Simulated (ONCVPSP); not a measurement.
# Nickel: generating and testing an ONCV potential

Do these settings give a usable potential? It is generated, then checked for transferability, scattering, ghosts and hardness.

Method: ONCVPSP 4.0.1.1 (patched build), PBE, scalar-relativistic.

## 1. Starting point

Typed settings, in words:

```
element                 : nickel (Ni, Z = 28)
type                    : optimised norm-conserving Vanderbilt (ONCV)
frozen core             : [Ne]
valence charge          : 18
reference configuration : 3s2 3p6 3d8 4s1 (charge +1)
partial waves           : 3s+4s: rc 1.25 bohr, ncon 4, nbas 7, qcut 12.3 1/bohr, 2 projectors; 3p: rc 0.75 bohr, ncon 5, nbas 9, qcut 8.9 1/bohr, 2 projectors, debl 3.5 Ha; 3d: rc 1.15 bohr, ncon 3, nbas 8, qcut 15.4 1/bohr, 2 projectors, debl 3.1 Ha
local potential         : polynomial inside 0.55 bohr (lpopt 5, dvloc0 0 Ha)
core correction         : polynomial model core, fcfact 0.15
```

An earlier all-electron run gives the scale for the radii.

All-electron outer shells of the reference configuration (PBE, scalar-relativistic, ld1.x):

```csv
shell,level (eV),outermost node (bohr),outermost maximum (bohr)
2p,-853.66,–,0.16
3s,-120.17,0.30,0.64
3p,-80.51,0.27,0.65
3d,-17.92,–,0.63
4s,-13.18,0.92,2.13
4p,-7.58,0.99,2.70
```

## 2. The generation run

Contents of Ni.dat:

```
# ATOM AND REFERENCE CONFIGURATION
# atsym  z   nc   nv     iexc    psfile
  Ni 28.00    3    4        4      upf
#
#   n    l    f
    1    0    2.00
    2    0    2.00
    2    1    6.00
    3    0    2.00
    3    1    6.00
    3    2    8.00
    4    0    1.00
#
# PSEUDOPOTENTIAL AND OPTIMIZATION
# lmax
    2
#
#   l,   rc,      ep,       ncon, nbas, qcut
    0    1.25    0.00    4    7   12.30
    1    0.75    0.00    5    9    8.90
    2    1.15    0.00    3    8   15.40
#
# LOCAL POTENTIAL
# lloc, lpopt,  rc(5),   dvloc0
    4    5    0.55    0.00
#
# VANDERBILT-KLEINMAN-BYLANDER PROJECTORs
# l, nproj, debl
    0    2    2.10
    1    2    3.50
    2    2    3.10
#
# MODEL CORE CHARGE
# icmod, fcfact, rcfact
    1    0.15    0.00
#
# LOG DERIVATIVE ANALYSIS
# epsh1, epsh2, depsh
   -6.00    5.00    0.04
#
# OUTPUT GRID
# rlmax, drl
    6.00    0.01
#
# TEST CONFIGURATIONS
# ncnf
    4
# nvcnf
#   n    l    f
    4
    3    0    2.00
    3    1    6.00
    3    2    8.00
    4    0    2.00
#
    4
    3    0    2.00
    3    1    6.00
    3    2    8.00
    4    0    0.00
#
    4
    3    0    2.00
    3    1    6.00
    3    2    7.00
    4    0    0.00
#
    4
    3    0    2.00
    3    1    6.00
    3    2    7.00
    4    0    2.00
#
```

The run is started by

```bash
$ oncvpsp.x < Ni.dat > Ni.out
```

The output, Ni.out (without the consistency checks and plot data):

```text
ONCVPSP  (Optimized Norm-Conservinng Vanderbilt PSeudopotential)
scalar-relativistic version 4.0.1.1, modified

#   n    l    f        energy (Ha)
    1    0    2.00    -3.0212971E+02
    2    0    2.00    -3.6411059E+01
    2    1    6.00    -3.1371530E+01
    3    0    2.00    -4.4161002E+00
    3    1    6.00    -2.9587233E+00
    3    2    8.00    -6.5871516E-01
    4    0    1.00    -4.8450941E-01

Reference configufation results
  iterations    27
  all-electron total energy (Ha)   -1.52019455D+03

Begin loop to  construct optimized pseudo wave functions
and semi-local pseudopoentials for all angular momenta

Calculating optimized projector #   1

 for l=   0

    Fraction of norm inside rc  0.948629
    Optimizing pswf for qcut=  12.29 a_B^-1,  ecut=  75.58 Ha
    Residual kinetic energy error=  7.50D-08 Ha

    Energy error per electron        Cutoff
         Ha          eV             Ha
         0.01000     0.27211       32.73
         0.00100     0.02721       44.24
         0.00010     0.00272       53.41
         0.00001     0.00027       61.20

Calculating optimized projector #   2

 for l=   0

    Fraction of norm inside rc  0.049512
    Optimizing pswf for qcut=  12.29 a_B^-1,  ecut=  75.58 Ha
    Residual kinetic energy error=  2.21D-08 Ha

    Energy error per electron        Cutoff
         Ha          eV             Ha
         0.01000     0.27211       21.03
         0.00100     0.02721       37.84
         0.00010     0.00272       49.38
         0.00001     0.00027       58.49

   Wellstate for l =  1  n =  5
     eigenvalue =   0.5413
     asymptotic potential =   1.0413
     half-point radius =  4.4672

Calculating optimized projector #   1

 for l=   1

    Fraction of norm inside rc  0.518837
    Optimizing pswf for qcut=   8.91 a_B^-1,  ecut=  39.71 Ha
    Residual kinetic energy error=  5.33D-03 Ha

    Energy error per electron        Cutoff
         Ha          eV             Ha
         0.01000     0.27211       31.34
         0.00100     0.02721      219.88
         0.00010     0.00272      429.84
         0.00001     0.00027      486.33

Calculating optimized projector #   2

 for l=   1

    Fraction of norm inside rc  0.021217
    Optimizing pswf for qcut=   8.91 a_B^-1,  ecut=  39.71 Ha
    Residual kinetic energy error=  3.22D-04 Ha

    Energy error per electron        Cutoff
         Ha          eV             Ha
         0.01000     0.27211       21.68
         0.00100     0.02721       31.12
         0.00010     0.00272      131.19
         0.00001     0.00027      542.75

   Wellstate for l =  2  n =  5
     eigenvalue =   2.4413
     asymptotic potential =   2.9413
     half-point radius =  2.8146

Calculating optimized projector #   1

 for l=   2

    Fraction of norm inside rc  0.704638
    Optimizing pswf for qcut=  15.39 a_B^-1,  ecut= 118.41 Ha
    Residual kinetic energy error=  5.44D-08 Ha

    Energy error per electron        Cutoff
         Ha          eV             Ha
         0.01000     0.27211       67.25
         0.00100     0.02721       81.32
         0.00010     0.00272       92.68
         0.00001     0.00027      101.46

Calculating optimized projector #   2

 for l=   2

    Fraction of norm inside rc  0.058753
    Optimizing pswf for qcut=  15.39 a_B^-1,  ecut= 118.41 Ha
    Residual kinetic energy error=  7.52D-08 Ha

    Energy error per electron        Cutoff
         Ha          eV             Ha
         0.01000     0.27211       62.45
         0.00100     0.02721       78.88
         0.00010     0.00272       91.95
         0.00001     0.00027      101.89

Construct Vanderbilt / Kleinmman-Bylander projectors

B matrix Hermiticity error, ll=   0
   1   2    4.7208E-04

  Orthonormal projector coefficients  2.9600E+01  3.2046E+00

B matrix Hermiticity error, ll=   1
   1   2   -3.5138E-04

  Orthonormal projector coefficients  3.4125E+01  1.1471E+01

B matrix Hermiticity error, ll=   2
   1   2   -3.1379E-04

  Orthonormal projector coefficients -5.7240E+00 -4.7255E+00

Model core correction analysis
  based on d2Exc/dn_idn_j

d2excae - all-electron derivatives

   -4.326063D-02   -3.988096D-02   -2.854582D-02   -1.678288D-03
   -3.995262D-02   -3.800940D-02   -2.757131D-02   -1.507822D-03
   -2.886705D-02   -2.786237D-02   -2.319422D-02   -1.099074D-03
   -1.984211D-03   -1.872914D-03   -1.493234D-03   -1.406122D-04

d2excps - pseudofunction derivatives with no core correction

   -4.740948D-02   -4.076216D-02   -3.112015D-02   -2.153691D-03
   -4.083436D-02   -3.875559D-02   -3.051064D-02   -1.602510D-03
   -3.144155D-02   -3.080155D-02   -2.488073D-02   -1.202249D-03
   -2.459357D-03   -1.967521D-03   -1.596385D-03   -1.796200D-04

rms 2nd derivative error    1.823358E-03

Polynomial model core charge

d2excps - pseudofunction derivatives with core correction

   -3.926457D-02   -3.781321D-02   -2.991999D-02   -1.500321D-03
   -3.788463D-02   -3.727052D-02   -2.978037D-02   -1.357516D-03
   -3.024087D-02   -3.007126D-02   -2.445992D-02   -1.099118D-03
   -1.806134D-03   -1.722507D-03   -1.493240D-03   -1.279739D-04

rms 2nd derivative error    1.587296E-03

Pseudoatom total energy -168.783410

Diagnostic tests using Vanderbilt-Kleinman-Bylander pseudopotentials
  1 or more projectors used as specified by nproj input data

   l    rcore       rmatch      e in        delta e   norm test  slope test

   0   1.2503915   1.2883561  -4.4161002   0.0000056   1.0002125   1.0001966
   0   1.2503915   1.2883561  -0.4845094   0.0000076   1.0000480   1.0000392

   1   0.7519997   0.7748320  -2.9587233  -0.0000786   1.0002081   1.0003095
   1   0.7519997   0.7748320   0.5412767   0.0000481   1.0005456   1.0005456

   2   1.1568373   1.1919613  -0.6587152  -0.0000110   1.0001165   1.0001195
   2   1.1568373   1.1919613   2.4412848   0.0000346   1.0003463   1.0003463

 Testing for bound ghosts
   n   l    E NL Schr. Eq   E Basis Diag.   E Cutoff

   1   0       -4.416095       -4.416088    121.60
   2   0       -0.484502       -0.355735    121.60

   2   1       -2.958802       -2.947311    697.09

   3   2       -0.658726       -0.651681    257.37

 Testing for highly-localized positive-energy ghosts
       l    <radius>/rc     E Basis Diag.   E Cutoff

       0        0.968229       10.879501    121.60  WARNING - GHOST(+)

Test configuration 0

   n   l     f        eae           eps        diff
   1   0  2.0000 -302.12970706
   2   0  2.0000  -36.41105929
   2   1  6.0000  -31.37153017
   3   0  2.0000   -4.41610021   -4.41609460    5.62D-06
   3   1  6.0000   -2.95872329   -2.95880193   -7.86D-05
   3   2  8.0000   -0.65871516   -0.65872617   -1.10D-05
   4   0  1.0000   -0.48450941   -0.48450185    7.56D-06

    Total energies and differences
      AE_ref= -1.52019455D+03  AE_tst= -1.52019455D+03  dif=  0.00D+00
      PS_ref= -1.68783410D+02  PS_tst= -1.68783410D+02  dif=  1.99D-13
      PSP excitation error= -1.99D-13

Test configuration 1

   n   l     f        eae           eps        diff
   1   0  2.0000 -301.79302479
   2   0  2.0000  -36.08165790
   2   1  6.0000  -31.04152425
   3   0  2.0000   -4.08135507   -4.08147258   -1.18D-04
   3   1  6.0000   -2.62346029   -2.62368231   -2.22D-04
   3   2  8.0000   -0.32611809   -0.32600666    1.11D-04
   4   0  2.0000   -0.20737762   -0.20740273   -2.51D-05

    Total energies and differences
      AE_ref= -1.52019455D+03  AE_tst= -1.52053716D+03  dif= -3.43D-01
      PS_ref= -1.68783410D+02  PS_tst= -1.69126070D+02  dif= -3.43D-01
      PSP excitation error=  4.83D-05

Test configuration 2

   n   l     f        eae           eps        diff
   1   0  2.0000 -302.52322818
   2   0  2.0000  -36.79354193
   2   1  6.0000  -31.75492161
   3   0  2.0000   -4.80484065   -4.80476961    7.10D-05
   3   1  6.0000   -3.34774717   -3.34766880    7.84D-05
   3   2  8.0000   -1.04241554   -1.04262555   -2.10D-04

    Total energies and differences
      AE_ref= -1.52019455D+03  AE_tst= -1.51955692D+03  dif=  6.38D-01
      PS_ref= -1.68783410D+02  PS_tst= -1.68145759D+02  dif=  6.38D-01
      PSP excitation error= -1.98D-05

Test configuration 3

   n   l     f        eae           eps        diff
   1   0  2.0000 -303.27509033
   2   0  2.0000  -37.56643301
   2   1  6.0000  -32.52586860
   3   0  2.0000   -5.53382286   -5.53528562   -1.46D-03
   3   1  6.0000   -4.06840434   -4.06897049   -5.66D-04
   3   2  7.0000   -1.72953876   -1.72876191    7.77D-04

    Total energies and differences
      AE_ref= -1.52019455D+03  AE_tst= -1.51818005D+03  dif=  2.01D+00
      PS_ref= -1.68783410D+02  PS_tst= -1.66768941D+02  dif=  2.01D+00
      PSP excitation error=  3.41D-05

Test configuration 4

   n   l     f        eae           eps        diff
   1   0  2.0000 -302.39571931
   2   0  2.0000  -36.70881739
   2   1  6.0000  -31.66642388
   3   0  2.0000   -4.67362219   -4.67444629   -8.24D-04
   3   1  6.0000   -3.20901234   -3.20947347   -4.61D-04
   3   2  7.0000   -0.88201478   -0.88071958    1.30D-03
   4   0  2.0000   -0.55095517   -0.55111077   -1.56D-04

    Total energies and differences
      AE_ref= -1.52019455D+03  AE_tst= -1.51994477D+03  dif=  2.50D-01
      PS_ref= -1.68783410D+02  PS_tst= -1.68534211D+02  dif=  2.49D-01
      PSP excitation error=  5.83D-04
```

Wall time 3.8 s (1 thread of Neoverse-V2, shared host).

All-electron and pseudo partial waves u(r) = r·R(r), from the program's wave files:

```tsv
r (bohr)	3d AE	3d PS	3p AE	3p PS
0.062	0.0309	0.0058	-0.3986	0.0307
0.125	0.1523	0.0445	-0.6406	0.1169
0.188	0.3272	0.1374	-0.4905	0.2477
0.250	0.5059	0.2840	-0.1380	0.4130
0.312	0.6637	0.4689	0.2582	0.5952
0.375	0.7913	0.6667	0.6148	0.7732
0.438	0.8842	0.8432	0.8886	0.9353
0.500	0.9438	0.9725	1.0708	1.0739
0.562	0.9764	1.0482	1.1761	1.1730
0.625	0.9873	1.0729	1.2189	1.2181
0.688	0.9811	1.0577	1.2134	1.2131
0.750	0.9629	1.0194	1.1747	1.1744
0.812	0.9364	0.9712	1.1144	1.1141
0.875	0.9037	0.9213	1.0397	1.0395
0.938	0.8674	0.8744	0.9582	0.9580
1.000	0.8298	0.8318	0.8760	0.8758
1.062	0.7914	0.7916	0.7949	0.7947
1.125	0.7523	0.7523	0.7157	0.7156
1.188	0.7139	0.7138	0.6412	0.6411
1.250	0.6770	0.6769	0.5731	0.5730
1.312	0.6413	0.6412	0.5104	0.5103
1.375	0.6064	0.6064	0.4525	0.4524
1.438	0.5731	0.5730	0.4001	0.4000
1.500	0.5417	0.5416	0.3537	0.3536
1.562	0.5119	0.5118	0.3121	0.3120
1.625	0.4830	0.4830	0.2744	0.2743
```

Densities times 4π (e/bohr³); a dash where the program caps the true core:

```tsv
r (bohr)	pseudo valence	true core	model core
0.062	12.05	–	313.2
0.188	25.79	–	254.5
0.312	51.45	165.6	114
0.438	67.96	20.46	20.42
0.562	62.96	2.407	2.407
0.688	43.81	0.2648	0.2648
0.812	26.49	0.02985	0.02985
0.938	15.21	0.003274	0.003274
1.062	8.828	0.0003781	0.0003781
1.188	5.17	4.255e-05	4.255e-05
1.312	3.136	4.976e-06	4.976e-06
1.438	1.957	5.633e-07	5.633e-07
1.562	1.279	1e-07	1e-07
```

## 3. Transferability, from the output's test configurations

The tests as a table, with energies relative to 3s2 3p6 3d8 4s1.

| valence configuration | charge | ΔE all-electron (eV) | error AE − PS (meV) |
| --- | --- | --- | --- |
| 3s2 3p6 3d8 4s2 | 0 | -9.323 | +1.3 |
| 3s2 3p6 3d8 4s0 | +2 | 17.351 | -0.5 |
| 3s2 3p6 3d7 4s0 | +3 | 54.817 | +0.9 |
| 3s2 3p6 3d7 4s2 | +1 | 6.797 | +16 |

## 4. Scattering by logarithmic derivatives

Taken from the files of the generation run. The phase is arctan(r·R′/R) of the radial function R, unwrapped, with energies in Ha. A pole is an energy at which the radial function vanishes at the test radius. The pseudo phase is shifted by a multiple of π to meet the all-electron one at the reference energy. Levels narrower than the energy grid can be missing from the poles. The last column is the largest difference on the grid between −0.5 and +0.5 Ha.

| channel | radius (bohr) | reference (Ha) | poles AE | poles PS | window around the reference with phases within 0.05 rad (Ha) | largest difference near zero (rad) |
| --- | --- | --- | --- | --- | --- | --- |
| s | 1.27 | -0.48 | -3.77 | -3.77 | the whole range | 0.000 |
| p | 0.76 | -2.96 | none | none | the whole range | 0.000 |
| d | 1.17 | -0.66 | 0.68 | 0.68 | the whole range | 0.000 |

Phases (rad) along the scan:

```tsv
E (Ha)	s AE	s PS	d AE	d PS
-5.96	0.867	0.867	1.219	1.219
-5.40	0.321	0.321	1.190	1.190
-4.84	-0.876	-0.876	1.152	1.152
-4.28	-1.397	-1.397	1.103	1.103
-3.72	-1.584	-1.584	1.034	1.034
-3.16	-1.686	-1.686	0.928	0.928
-2.60	-1.760	-1.760	0.748	0.748
-2.04	-1.825	-1.826	0.400	0.400
-1.48	-1.893	-1.893	-0.248	-0.248
-0.92	-1.972	-1.972	-0.904	-0.904
-0.36	-2.074	-2.074	-1.265	-1.265
0.20	-2.218	-2.218	-1.460	-1.460
0.76	-2.438	-2.439	-1.586	-1.586
1.32	-2.786	-2.787	-1.684	-1.684
1.88	-3.259	-3.261	-1.773	-1.773
2.44	-3.707	-3.709	-1.869	-1.869
3.00	-4.012	-4.015	-1.986	-1.986
3.56	-4.204	-4.207	-2.151	-2.151
4.12	-4.327	-4.330	-2.409	-2.409
4.68	-4.412	-4.416	-2.830	-2.830
```

## 5. Convergence and ghost test

Read off the output, the cutoffs (Ha) at which the residual kinetic energy of the hardest occupied pseudo-wave falls to 1 and 0.1 mHa per electron: 220 Ha and 430 Ha.

The program's own ghost test: no bound ghost flagged; GHOST(+) flagged for s at 296.0 eV.

Cutoff (Ha) at which the first wave of each channel reaches a given error (Ha per electron):

```tsv
error	s	p	d
1.0e-02	32.7	31.3	67.2
3.2e-03	38.8	65.1	74.8
1.0e-03	44.2	219.9	81.3
3.2e-04	49.1	384.0	87.3
1.0e-04	53.4	429.8	92.7
3.2e-05	57.5	461.6	97.5
1.0e-05	61.2	486.3	101.5
```

## 6. Results

| quantity | value |
| --- | --- |
| cutoffs for 1 and 0.1 mHa per electron, occupied waves | 220 Ha and 430 Ha |
| bound ghosts | none found |
| GHOST(+) flags | s at 296 eV |
| largest test error (AE − PS) | +16 meV, for 3s2 3p6 3d7 4s2 |
| largest phase difference near zero energy, channels read | 0.000 rad |
| rms error of d²Exc/dn², without and with the model core | 1.82 and 1.59 mHa |

**Reading.** By total energies transferability is good: the largest error is 16 meV on 6.8 eV, for 3s2 3p6 3d7 4s2. The potential is very hard: the looser tolerance needs 220 Ha. At the looser tolerance the 3p wave is the slowest; 3d needs 81 Ha. The program's ghost test flags no bound state. Near zero energy the phases of the channels with partial waves agree within 0.001 rad. The program also flags highly localised states, GHOST(+) (s). All of this concerns the isolated atom, not yet a solid.
